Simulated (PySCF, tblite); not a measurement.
# CH₃NOSi: deprotonation, NMR shifts, part 3 of 4

tblite 0.8.0 and PySCF 2.14.0. Atoms count from 0.

## Step 21: Single point (CH3NOSi): BLYP-D3(BJ)/ma-def2-TZVP in acetonitrile

Geometry: GFN2-xTB.

The job: settings as JSON, then the geometry in Å.

```
{"job": {"kind": "sp", "xc": "BLYP", "basis": "ma-def2-TZVP", "d3": "d3bj", "grid": 2, "solvent": "acetonitrile"}, "charge": 0, "multiplicity": 1}
N      2.550045    -0.499667     0.019251
C      1.466760    -0.127464     0.015656
Si    -0.305025     0.484926     0.032756
O     -1.304597    -0.680700    -0.479782
H     -0.464906     1.515405    -0.977498
H     -0.561256     0.863360     1.421931
H     -1.374352    -1.546052    -0.086469
```

The log of the run:

```text
final grid: 61456 points
cycle   1  E = -459.4742964437  dE =  1.490e-03  |g| = 1.183e-01  |ddm| = 2.669e-01
cycle   2  E = -459.4431397641  dE =  3.116e-02  |g| = 3.954e-01  |ddm| = 2.449e-01
cycle   3  E = -459.4774342862  dE = -3.429e-02  |g| = 8.907e-03  |ddm| = 1.861e-01
cycle   4  E = -459.4774466973  dE = -1.241e-05  |g| = 5.337e-03  |ddm| = 7.844e-03
cycle   5  E = -459.4774514917  dE = -4.794e-06  |g| = 1.272e-03  |ddm| = 2.813e-03
cycle   6  E = -459.4774517900  dE = -2.983e-07  |g| = 3.175e-04  |ddm| = 8.276e-04
cycle   7  E = -459.4774518141  dE = -2.413e-08  |g| = 5.135e-05  |ddm| = 2.460e-04
cycle   8  E = -459.4774518148  dE = -7.065e-10  |g| = 1.030e-05  |ddm| = 4.770e-05
converged SCF energy = -459.4774518148
```

It took 5.8 s on 1 thread of Arm Neoverse N1, shared host; peak memory 0.55 GiB.

## Step 22: Single point (CH₂NOSi−, N#C[SiH2][O-]): BLYP-D3(BJ)/ma-def2-TZVP in acetonitrile

Geometry: GFN2-xTB.

The job: settings as JSON, then the geometry in Å.

```
{"job": {"kind": "sp", "xc": "BLYP", "basis": "ma-def2-TZVP", "d3": "d3bj", "grid": 2, "solvent": "acetonitrile"}, "charge": -1, "multiplicity": 1}
N      2.547840    -0.418830     0.008573
C      1.434062    -0.125075    -0.006295
Si    -0.399879     0.362210    -0.029703
O     -1.364135    -0.748346    -0.458432
H     -0.309763     1.588784    -0.892573
H     -0.520859     0.901097     1.367594
```

The log of the run:

```text
final grid: 56080 points
cycle   1  E = -459.0096164211  dE = -3.042e-04  |g| = 9.019e-02  |ddm| = 4.246e-01
cycle   2  E = -458.9964707630  dE =  1.315e-02  |g| = 2.804e-01  |ddm| = 2.367e-01
cycle   3  E = -459.0112757529  dE = -1.480e-02  |g| = 9.568e-03  |ddm| = 1.717e-01
cycle   4  E = -459.0112809403  dE = -5.187e-06  |g| = 8.756e-03  |ddm| = 9.236e-03
cycle   5  E = -459.0112969689  dE = -1.603e-05  |g| = 1.662e-03  |ddm| = 4.549e-03
cycle   6  E = -459.0112975514  dE = -5.826e-07  |g| = 3.456e-04  |ddm| = 1.257e-03
cycle   7  E = -459.0112975799  dE = -2.850e-08  |g| = 4.440e-05  |ddm| = 2.680e-04
cycle   8  E = -459.0112975803  dE = -3.920e-10  |g| = 1.065e-05  |ddm| = 3.970e-05
converged SCF energy = -459.0112975803
```

It took 4.6 s on 1 thread of Arm Neoverse N1, shared host; peak memory 0.54 GiB.

## Step 23: Single point (CH2NOSi−, [N-]=C=[SiH]O): BLYP-D3(BJ)/ma-def2-TZVP

Geometry: GFN2-xTB.

The job: settings as JSON, then the geometry in Å.

```
{"job": {"kind": "sp", "xc": "BLYP", "basis": "ma-def2-TZVP", "d3": "d3bj", "grid": 2}, "charge": -1, "multiplicity": 1}
N      2.564139    -0.417720    -0.040892
C      1.423058    -0.230695     0.114436
Si    -0.245491     0.555167    -0.077318
O     -1.318889    -0.672166    -0.544884
H     -0.577884     0.706766     1.404693
H     -1.367113    -1.442968     0.024159
```

The log of the run:

```text
coarse grid: 6104 points
cycle   1  E = -458.7015560735  dE =  3.662e-01  |g| = 9.962e-01  |ddm| = 2.096e+00
cycle   2  E = -457.2886936405  dE =  1.413e+00  |g| = 2.638e+00  |ddm| = 3.048e+01
cycle   3  E = -458.8767254587  dE = -1.588e+00  |g| = 2.665e-01  |ddm| = 3.040e+01
cycle   4  E = -458.8837676767  dE = -7.042e-03  |g| = 2.162e-01  |ddm| = 5.946e-01
cycle   5  E = -458.8955178605  dE = -1.175e-02  |g| = 8.749e-02  |ddm| = 3.213e-01
cycle   6  E = -458.8971109804  dE = -1.593e-03  |g| = 4.318e-02  |ddm| = 9.565e-02
cycle   7  E = -458.8975268173  dE = -4.158e-04  |g| = 1.180e-02  |ddm| = 4.775e-02
cycle   8  E = -458.8975698454  dE = -4.303e-05  |g| = 2.349e-03  |ddm| = 1.900e-02
cycle   9  E = -458.8975710465  dE = -1.201e-06  |g| = 3.238e-04  |ddm| = 3.422e-03
final grid: 56080 points
cycle  10  E = -458.8920356918  dE = -2.538e-05  |g| = 3.382e-03  |ddm| = 7.309e-02
cycle  11  E = -458.8920288697  dE =  6.822e-06  |g| = 5.730e-03  |ddm| = 9.923e-03
cycle  12  E = -458.8920368249  dE = -7.955e-06  |g| = 2.594e-03  |ddm| = 7.940e-03
cycle  13  E = -458.8920383083  dE = -1.483e-06  |g| = 7.038e-04  |ddm| = 1.954e-03
cycle  14  E = -458.8920384408  dE = -1.325e-07  |g| = 2.065e-04  |ddm| = 1.170e-03
cycle  15  E = -458.8920384535  dE = -1.267e-08  |g| = 6.152e-05  |ddm| = 3.341e-04
cycle  16  E = -458.8920384542  dE = -7.208e-10  |g| = 1.907e-05  |ddm| = 7.270e-05
converged SCF energy = -458.8920384542
```

Run time: 12 s. Hardware: 1 thread of Arm Neoverse N1, shared host; peak memory 0.45 GiB.

## Step 24: Single point (CH2NOSi−, [N-]=C=[SiH]O): BLYP-D3(BJ)/ma-def2-TZVP in acetonitrile

Geometry: GFN2-xTB.

The job: settings as JSON, then the geometry in Å.

```
{"job": {"kind": "sp", "xc": "BLYP", "basis": "ma-def2-TZVP", "d3": "d3bj", "grid": 2, "solvent": "acetonitrile"}, "charge": -1, "multiplicity": 1}
N      2.564139    -0.417720    -0.040892
C      1.423058    -0.230695     0.114436
Si    -0.245491     0.555167    -0.077318
O     -1.318889    -0.672166    -0.544884
H     -0.577884     0.706766     1.404693
H     -1.367113    -1.442968     0.024159
```

The log of the run:

```text
final grid: 56080 points
cycle   1  E = -458.9775463608  dE = -1.407e-03  |g| = 5.783e-02  |ddm| = 5.359e-01
cycle   2  E = -458.9729989191  dE =  4.547e-03  |g| = 1.584e-01  |ddm| = 1.450e-01
cycle   3  E = -458.9782086366  dE = -5.210e-03  |g| = 2.444e-02  |ddm| = 9.173e-02
cycle   4  E = -458.9783674853  dE = -1.588e-04  |g| = 5.520e-03  |ddm| = 3.172e-02
cycle   5  E = -458.9783725119  dE = -5.027e-06  |g| = 2.373e-03  |ddm| = 3.943e-03
cycle   6  E = -458.9783734848  dE = -9.729e-07  |g| = 2.634e-04  |ddm| = 1.573e-03
cycle   7  E = -458.9783734968  dE = -1.200e-08  |g| = 1.338e-04  |ddm| = 4.423e-04
cycle   8  E = -458.9783735025  dE = -5.756e-09  |g| = 1.769e-05  |ddm| = 1.567e-04
converged SCF energy = -458.9783735025
```

Wall time 4.7 s (1 thread of Arm Neoverse N1, shared host); peak memory 0.54 GiB.

## Step 25: Deprotonation: BLYP-D3(BJ)/ma-def2-TZVP

This step combines the energies above: geometries from GFN2-xTB, zero-point and thermal terms from GFN2-xTB.

The job: settings as JSON, then the geometry in Å.

```
{"job": {"kind": "ac", "level": {"xc": "BLYP", "basis": "ma-def2-TZVP", "d3": "d3bj", "solvents": ["acetonitrile"]}}, "charge": 0, "multiplicity": 1}
N      2.550045    -0.499667     0.019251
C      1.466760    -0.127464     0.015656
Si    -0.305025     0.484926     0.032756
O     -1.304597    -0.680700    -0.479782
H     -0.464906     1.515405    -0.977498
H     -0.561256     0.863360     1.421931
H     -1.374352    -1.546052    -0.086469
```

Output (the driver's rows laid out field by field):

```text
deprotonation site by site, BLYP-D3(BJ)/ma-def2-TZVP // GFN2-xTB

row 1
  formula                 CH2NOSi
  charge                  -1
  multiplicity            1
  smiles                  N#C[SiH2][O-]
  kept                    yes
  pieces                  1
  point_group             Cs
  atom                    3
  element                 O
  electronic              1425.14
  enthalpy                1399.46
  free_energy             1370.03
  solution                acetonitrile 1168.77
  share_gas               1.0
  share_solution          acetonitrile 1.0

row 2
  formula                 CH2NOSi
  charge                  -1
  multiplicity            1
  smiles                  [N-]=C=[SiH]O
  kept                    yes
  pieces                  1
  point_group             C1
  atom                    2
  element                 Si
  electronic              1507.14
  enthalpy                1484.78
  free_energy             1453.85
  solution                acetonitrile 1257.04
  share_gas               2.067e-15
  share_solution          acetonitrile 3.434e-16
```

Run time: 51 s. Hardware: 1 thread of Arm Neoverse N1, shared host; peak memory 0.54 GiB.

Energy needed to remove a proton (kJ/mol, gas phase, 298 K for the thermal columns):

| site | product | electronic | enthalpy | free energy |
| --- | --- | --- | --- | --- |
| O3 | N#C[SiH2][O-] | 1425.1 | 1399.5 | 1370.0 |
| Si2 | [N-]=C=[SiH]O | 1507.1 | 1484.8 | 1453.8 |

Free energies in a continuum (kJ/mol, same sign; the bare proton is left unsolvated, so these are no solution acidities or basicities): acetonitrile: O3 1168.8, Si2 1257.0.

## Step 26: Single point (CH₃NOSi): B3LYP/jun-cc-pV(T+d)Z

Geometry: GFN2-xTB.

The job, as its differences from that of step 25:

```diff
@@ -1,2 +1,2 @@
-{"job": {"kind": "ac", "level": {"xc": "BLYP", "basis": "ma-def2-TZVP", "d3": "d3bj", "solvents": ["acetonitrile"]}}, "charge": 0, "multiplicity": 1}
+{"job": {"kind": "sp", "xc": "B3LYP", "basis": "jun-cc-pV(T+d)Z", "grid": 2}, "charge": 0, "multiplicity": 1}
 N      2.550045    -0.499667     0.019251
```

The log of the run:

```text
coarse grid: 6720 points
cycle   1  E = -459.3866901301  dE =  4.016e-01  |g| = 8.488e-01  |ddm| = 2.098e+00
cycle   2  E = -459.0033757237  dE =  3.833e-01  |g| = 1.627e+00  |ddm| = 1.299e+00
cycle   3  E = -459.5067714953  dE = -5.034e-01  |g| = 2.192e-01  |ddm| = 9.322e-01
cycle   4  E = -459.5131926699  dE = -6.421e-03  |g| = 1.364e-01  |ddm| = 1.418e-01
cycle   5  E = -459.5169422432  dE = -3.750e-03  |g| = 2.609e-02  |ddm| = 7.254e-02
cycle   6  E = -459.5170919595  dE = -1.497e-04  |g| = 3.453e-03  |ddm| = 1.441e-02
cycle   7  E = -459.5170947686  dE = -2.809e-06  |g| = 6.877e-04  |ddm| = 2.476e-03
final grid: 61456 points
cycle   8  E = -459.5174656229  dE = -2.479e-05  |g| = 2.102e-03  |ddm| = 4.890e-02
cycle   9  E = -459.5174654483  dE =  1.747e-07  |g| = 2.214e-03  |ddm| = 2.957e-03
cycle  10  E = -459.5174662356  dE = -7.873e-07  |g| = 1.217e-03  |ddm| = 1.434e-03
cycle  11  E = -459.5174665428  dE = -3.072e-07  |g| = 2.194e-04  |ddm| = 5.889e-04
cycle  12  E = -459.5174665538  dE = -1.104e-08  |g| = 4.039e-05  |ddm| = 1.241e-04
cycle  13  E = -459.5174665541  dE = -2.459e-10  |g| = 2.311e-05  |ddm| = 3.589e-05
converged SCF energy = -459.5174665541
```

Wall time 10 s (1 thread of Arm Neoverse N1, shared host); peak memory 0.59 GiB.

## Step 27: Single point (CH₂NOSi−, N#C[SiH2][O-]): B3LYP/jun-cc-pV(T+d)Z

Geometry: GFN2-xTB.

The job: settings as JSON, then the geometry in Å.

```
{"job": {"kind": "sp", "xc": "B3LYP", "basis": "jun-cc-pV(T+d)Z", "grid": 2}, "charge": -1, "multiplicity": 1}
N      2.547840    -0.418830     0.008573
C      1.434062    -0.125075    -0.006295
Si    -0.399879     0.362210    -0.029703
O     -1.364135    -0.748346    -0.458432
H     -0.309763     1.588784    -0.892573
H     -0.520859     0.901097     1.367594
```

The log of the run:

```text
coarse grid: 6104 points
cycle   1  E = -458.7127417673  dE =  3.669e-01  |g| = 1.128e+00  |ddm| = 2.028e+00
cycle   2  E = -453.3780841269  dE =  5.335e+00  |g| = 3.499e+00  |ddm| = 1.316e+02
cycle   3  E = -458.8862842259  dE = -5.508e+00  |g| = 5.278e-01  |ddm| = 1.316e+02
cycle   4  E = -458.8765075597  dE =  9.777e-03  |g| = 6.656e-01  |ddm| = 6.022e-01
cycle   5  E = -458.9636122904  dE = -8.710e-02  |g| = 1.309e-01  |ddm| = 3.089e-01
cycle   6  E = -458.9669641816  dE = -3.352e-03  |g| = 3.545e-02  |ddm| = 8.573e-02
cycle   7  E = -458.9672475420  dE = -2.834e-04  |g| = 7.559e-03  |ddm| = 2.370e-02
cycle   8  E = -458.9672597255  dE = -1.218e-05  |g| = 1.680e-03  |ddm| = 5.057e-03
cycle   9  E = -458.9672603803  dE = -6.548e-07  |g| = 3.922e-04  |ddm| = 1.444e-03
final grid: 56080 points
cycle  10  E = -458.9691551159  dE = -1.007e-05  |g| = 3.598e-03  |ddm| = 4.486e-02
cycle  11  E = -458.9691465802  dE =  8.536e-06  |g| = 7.690e-03  |ddm| = 5.714e-03
cycle  12  E = -458.9691574716  dE = -1.089e-05  |g| = 5.904e-04  |ddm| = 4.189e-03
cycle  13  E = -458.9691575422  dE = -7.055e-08  |g| = 1.123e-04  |ddm| = 4.635e-04
cycle  14  E = -458.9691575448  dE = -2.597e-09  |g| = 5.416e-05  |ddm| = 9.360e-05
converged SCF energy = -458.9691575448
```

It took 7.9 s on 1 thread of Arm Neoverse N1, shared host; peak memory 0.58 GiB.

## Step 28: Single point (CH₂NOSi−, [N-]=C=[SiH]O): B3LYP/jun-cc-pV(T+d)Z

Geometry: GFN2-xTB.

The job: settings as JSON, then the geometry in Å.

```
{"job": {"kind": "sp", "xc": "B3LYP", "basis": "jun-cc-pV(T+d)Z", "grid": 2}, "charge": -1, "multiplicity": 1}
N      2.564139    -0.417720    -0.040892
C      1.423058    -0.230695     0.114436
Si    -0.245491     0.555167    -0.077318
O     -1.318889    -0.672166    -0.544884
H     -0.577884     0.706766     1.404693
H     -1.367113    -1.442968     0.024159
```

The log of the run:

```text
coarse grid: 6104 points
cycle   1  E = -458.7877471050  dE =  3.001e-01  |g| = 8.704e-01  |ddm| = 2.065e+00
cycle   2  E = -458.3751278252  dE =  4.126e-01  |g| = 1.686e+00  |ddm| = 2.230e+00
cycle   3  E = -458.9301986934  dE = -5.551e-01  |g| = 1.715e-01  |ddm| = 1.467e+00
cycle   4  E = -458.9339885140  dE = -3.790e-03  |g| = 1.278e-01  |ddm| = 1.997e-01
cycle   5  E = -458.9370940721  dE = -3.106e-03  |g| = 4.985e-02  |ddm| = 8.260e-02
cycle   6  E = -458.9376287475  dE = -5.347e-04  |g| = 7.620e-03  |ddm| = 3.767e-02
cycle   7  E = -458.9376457059  dE = -1.696e-05  |g| = 2.219e-03  |ddm| = 1.155e-02
cycle   8  E = -458.9376471717  dE = -1.466e-06  |g| = 3.224e-04  |ddm| = 2.916e-03
final grid: 56080 points
cycle   9  E = -458.9377115217  dE = -2.193e-05  |g| = 2.146e-03  |ddm| = 5.469e-02
cycle  10  E = -458.9377112687  dE =  2.530e-07  |g| = 2.285e-03  |ddm| = 5.369e-03
cycle  11  E = -458.9377125843  dE = -1.316e-06  |g| = 3.905e-04  |ddm| = 2.685e-03
cycle  12  E = -458.9377126088  dE = -2.451e-08  |g| = 2.129e-04  |ddm| = 4.677e-04
cycle  13  E = -458.9377126168  dE = -8.032e-09  |g| = 7.841e-05  |ddm| = 1.597e-04
converged SCF energy = -458.9377126168
```

Wall time 7.4 s (1 thread of Arm Neoverse N1, shared host); peak memory 0.58 GiB.

## Step 29: Deprotonation: B3LYP/jun-cc-pV(T+d)Z

This step combines the energies above: geometries from GFN2-xTB, zero-point and thermal terms from GFN2-xTB.

The job: settings as JSON, then the geometry in Å.

```
{"job": {"kind": "ac", "level": {"xc": "B3LYP", "basis": "jun-cc-pV(T+d)Z"}}, "charge": 0, "multiplicity": 1}
N      2.550045    -0.499667     0.019251
C      1.466760    -0.127464     0.015656
Si    -0.305025     0.484926     0.032756
O     -1.304597    -0.680700    -0.479782
H     -0.464906     1.515405    -0.977498
H     -0.561256     0.863360     1.421931
H     -1.374352    -1.546052    -0.086469
```

Output (the driver's rows laid out field by field):

```text
deprotonation site by site, B3LYP/jun-cc-pV(T+d)Z // GFN2-xTB

row 1
  formula                 CH2NOSi
  charge                  -1
  multiplicity            1
  smiles                  N#C[SiH2][O-]
  kept                    yes
  pieces                  1
  point_group             Cs
  atom                    3
  element                 O
  electronic              1439.59
  enthalpy                1413.9
  free_energy             1384.47
  share_gas               1.0

row 2
  formula                 CH2NOSi
  charge                  -1
  multiplicity            1
  smiles                  [N-]=C=[SiH]O
  kept                    yes
  pieces                  1
  point_group             C1
  atom                    2
  element                 Si
  electronic              1522.14
  enthalpy                1499.79
  free_energy             1468.85
  share_gas               1.649e-15
```

Run time: 26 s. Hardware: 1 thread of Arm Neoverse N1, shared host; peak memory 0.58 GiB.

Energy needed to remove a proton (kJ/mol, gas phase, 298 K for the thermal columns):

| site | product | electronic | enthalpy | free energy |
| --- | --- | --- | --- | --- |
| O3 | N#C[SiH2][O-] | 1439.6 | 1413.9 | 1384.5 |
| Si2 | [N-]=C=[SiH]O | 1522.1 | 1499.8 | 1468.8 |

## Step 30: Single point (CH₃NOSi): PBE0-D3(BJ)/def2-SVP

Geometry: GFN2-xTB.

The job, as its differences from that of step 29:

```diff
@@ -1,2 +1,2 @@
-{"job": {"kind": "ac", "level": {"xc": "B3LYP", "basis": "jun-cc-pV(T+d)Z"}}, "charge": 0, "multiplicity": 1}
+{"job": {"kind": "sp", "xc": "PBE0", "basis": "def2-SVP", "d3": "d3bj", "grid": 3}, "charge": 0, "multiplicity": 1}
 N      2.550045    -0.499667     0.019251
```

The log of the run:

```text
coarse grid: 6720 points
cycle   1  E = -458.6947292453  dE =  3.833e-01  |g| = 7.328e-01  |ddm| = 2.798e+00
cycle   2  E = -458.4610398796  dE =  2.337e-01  |g| = 1.287e+00  |ddm| = 1.523e+00
cycle   3  E = -458.7948187998  dE = -3.338e-01  |g| = 1.907e-01  |ddm| = 1.064e+00
cycle   4  E = -458.8012335197  dE = -6.415e-03  |g| = 8.822e-02  |ddm| = 1.692e-01
cycle   5  E = -458.8029013269  dE = -1.668e-03  |g| = 1.214e-02  |ddm| = 6.607e-02
cycle   6  E = -458.8029397911  dE = -3.846e-05  |g| = 1.811e-03  |ddm| = 1.368e-02
cycle   7  E = -458.8029406979  dE = -9.069e-07  |g| = 2.828e-04  |ddm| = 2.225e-03
final grid: 90712 points
cycle   8  E = -458.8647335226  dE = -7.336e-06  |g| = 4.881e-03  |ddm| = 1.154e-02
cycle   9  E = -458.8647277043  dE =  5.818e-06  |g| = 7.372e-03  |ddm| = 9.467e-03
cycle  10  E = -458.8647382375  dE = -1.053e-05  |g| = 1.055e-03  |ddm| = 5.605e-03
cycle  11  E = -458.8647384764  dE = -2.389e-07  |g| = 3.064e-04  |ddm| = 8.348e-04
cycle  12  E = -458.8647384965  dE = -2.018e-08  |g| = 5.375e-05  |ddm| = 2.461e-04
cycle  13  E = -458.8647384973  dE = -7.097e-10  |g| = 5.410e-06  |ddm| = 4.805e-05
converged SCF energy = -458.8647384973
```

Run time: 3 s. Hardware: 1 thread of Arm Neoverse N1, shared host; peak memory 0.43 GiB.

## Step 31: Single point (CH2NOSi−, N#C[SiH2][O-]): PBE0-D3(BJ)/def2-SVP

Geometry: GFN2-xTB.

The job: settings as JSON, then the geometry in Å.

```
{"job": {"kind": "sp", "xc": "PBE0", "basis": "def2-SVP", "d3": "d3bj", "grid": 3}, "charge": -1, "multiplicity": 1}
N      2.547840    -0.418830     0.008573
C      1.434062    -0.125075    -0.006295
Si    -0.399879     0.362210    -0.029703
O     -1.364135    -0.748346    -0.458432
H     -0.309763     1.588784    -0.892573
H     -0.520859     0.901097     1.367594
```

The log of the run:

```text
coarse grid: 6104 points
cycle   1  E = -458.0159765608  dE =  3.460e-01  |g| = 1.016e+00  |ddm| = 2.740e+00
cycle   2  E = -456.2630058323  dE =  1.753e+00  |g| = 2.820e+00  |ddm| = 5.679e+00
cycle   3  E = -458.2269511240  dE = -1.964e+00  |g| = 1.900e-01  |ddm| = 4.957e+00
cycle   4  E = -458.2242901818  dE =  2.661e-03  |g| = 2.467e-01  |ddm| = 3.926e-01
cycle   5  E = -458.2368135534  dE = -1.252e-02  |g| = 6.016e-02  |ddm| = 1.802e-01
cycle   6  E = -458.2376761481  dE = -8.626e-04  |g| = 9.529e-03  |ddm| = 5.339e-02
cycle   7  E = -458.2376993431  dE = -2.319e-05  |g| = 1.559e-03  |ddm| = 1.326e-02
cycle   8  E = -458.2376999510  dE = -6.079e-07  |g| = 3.313e-04  |ddm| = 2.221e-03
final grid: 80904 points
cycle   9  E = -458.3008124249  dE =  2.692e-06  |g| = 7.818e-03  |ddm| = 1.301e-02
cycle  10  E = -458.3007759577  dE =  3.647e-05  |g| = 1.551e-02  |ddm| = 2.510e-02
cycle  11  E = -458.3008248547  dE = -4.890e-05  |g| = 5.519e-04  |ddm| = 1.722e-02
cycle  12  E = -458.3008249338  dE = -7.914e-08  |g| = 1.517e-04  |ddm| = 6.552e-04
cycle  13  E = -458.3008249377  dE = -3.883e-09  |g| = 7.611e-05  |ddm| = 1.399e-04
converged SCF energy = -458.3008249377
```

Run time: 2.3 s. Hardware: 1 thread of Arm Neoverse N1, shared host; peak memory 0.43 GiB.

## Step 32: Single point (CH3NOSi): PBE0-D3(BJ)/def2-SVP in dimethylsulfoxide

Geometry: GFN2-xTB.

The job: settings as JSON, then the geometry in Å.

```
{"job": {"kind": "sp", "xc": "PBE0", "basis": "def2-SVP", "d3": "d3bj", "grid": 3, "solvent": "dimethylsulfoxide"}, "charge": 0, "multiplicity": 1}
N      2.550045    -0.499667     0.019251
C      1.466760    -0.127464     0.015656
Si    -0.305025     0.484926     0.032756
O     -1.304597    -0.680700    -0.479782
H     -0.464906     1.515405    -0.977498
H     -0.561256     0.863360     1.421931
H     -1.374352    -1.546052    -0.086469
```

The log of the run:

```text
final grid: 90712 points
cycle   1  E = -458.8745095036  dE = -1.739e-04  |g| = 7.480e-02  |ddm| = 1.354e-01
cycle   2  E = -458.8699705551  dE =  4.539e-03  |g| = 1.608e-01  |ddm| = 1.433e-01
cycle   3  E = -458.8757340648  dE = -5.764e-03  |g| = 3.877e-03  |ddm| = 9.906e-02
cycle   4  E = -458.8757368638  dE = -2.799e-06  |g| = 1.762e-03  |ddm| = 4.093e-03
cycle   5  E = -458.8757374010  dE = -5.371e-07  |g| = 4.670e-04  |ddm| = 1.568e-03
cycle   6  E = -458.8757374457  dE = -4.475e-08  |g| = 9.935e-05  |ddm| = 5.093e-04
cycle   7  E = -458.8757374483  dE = -2.590e-09  |g| = 8.134e-06  |ddm| = 1.063e-04
converged SCF energy = -458.8757374483
```

Run time: 2.9 s. Hardware: 1 thread of Arm Neoverse N1, shared host; peak memory 0.46 GiB.

## Step 33: Single point (CH2NOSi−, N#C[SiH2][O-]): PBE0-D3(BJ)/def2-SVP in dimethylsulfoxide

Geometry: GFN2-xTB.

The job: settings as JSON, then the geometry in Å.

```
{"job": {"kind": "sp", "xc": "PBE0", "basis": "def2-SVP", "d3": "d3bj", "grid": 3, "solvent": "dimethylsulfoxide"}, "charge": -1, "multiplicity": 1}
N      2.547840    -0.418830     0.008573
C      1.434062    -0.125075    -0.006295
Si    -0.399879     0.362210    -0.029703
O     -1.364135    -0.748346    -0.458432
H     -0.309763     1.588784    -0.892573
H     -0.520859     0.901097     1.367594
```

The log of the run:

```text
final grid: 80904 points
cycle   1  E = -458.3905659547  dE = -5.239e-04  |g| = 5.299e-02  |ddm| = 2.020e-01
cycle   2  E = -458.3892159719  dE =  1.350e-03  |g| = 9.845e-02  |ddm| = 1.552e-01
cycle   3  E = -458.3911213797  dE = -1.905e-03  |g| = 3.474e-03  |ddm| = 9.979e-02
cycle   4  E = -458.3911223860  dE = -1.006e-06  |g| = 2.823e-03  |ddm| = 4.028e-03
cycle   5  E = -458.3911241478  dE = -1.762e-06  |g| = 2.451e-04  |ddm| = 2.022e-03
cycle   6  E = -458.3911241652  dE = -1.742e-08  |g| = 2.625e-05  |ddm| = 5.502e-04
cycle   7  E = -458.3911241654  dE = -2.076e-10  |g| = 5.922e-06  |ddm| = 5.536e-05
converged SCF energy = -458.3911241654
```

Run time: 2.4 s. Hardware: 1 thread of Arm Neoverse N1, shared host; peak memory 0.46 GiB.

(Part 3 of 4 ends here.)
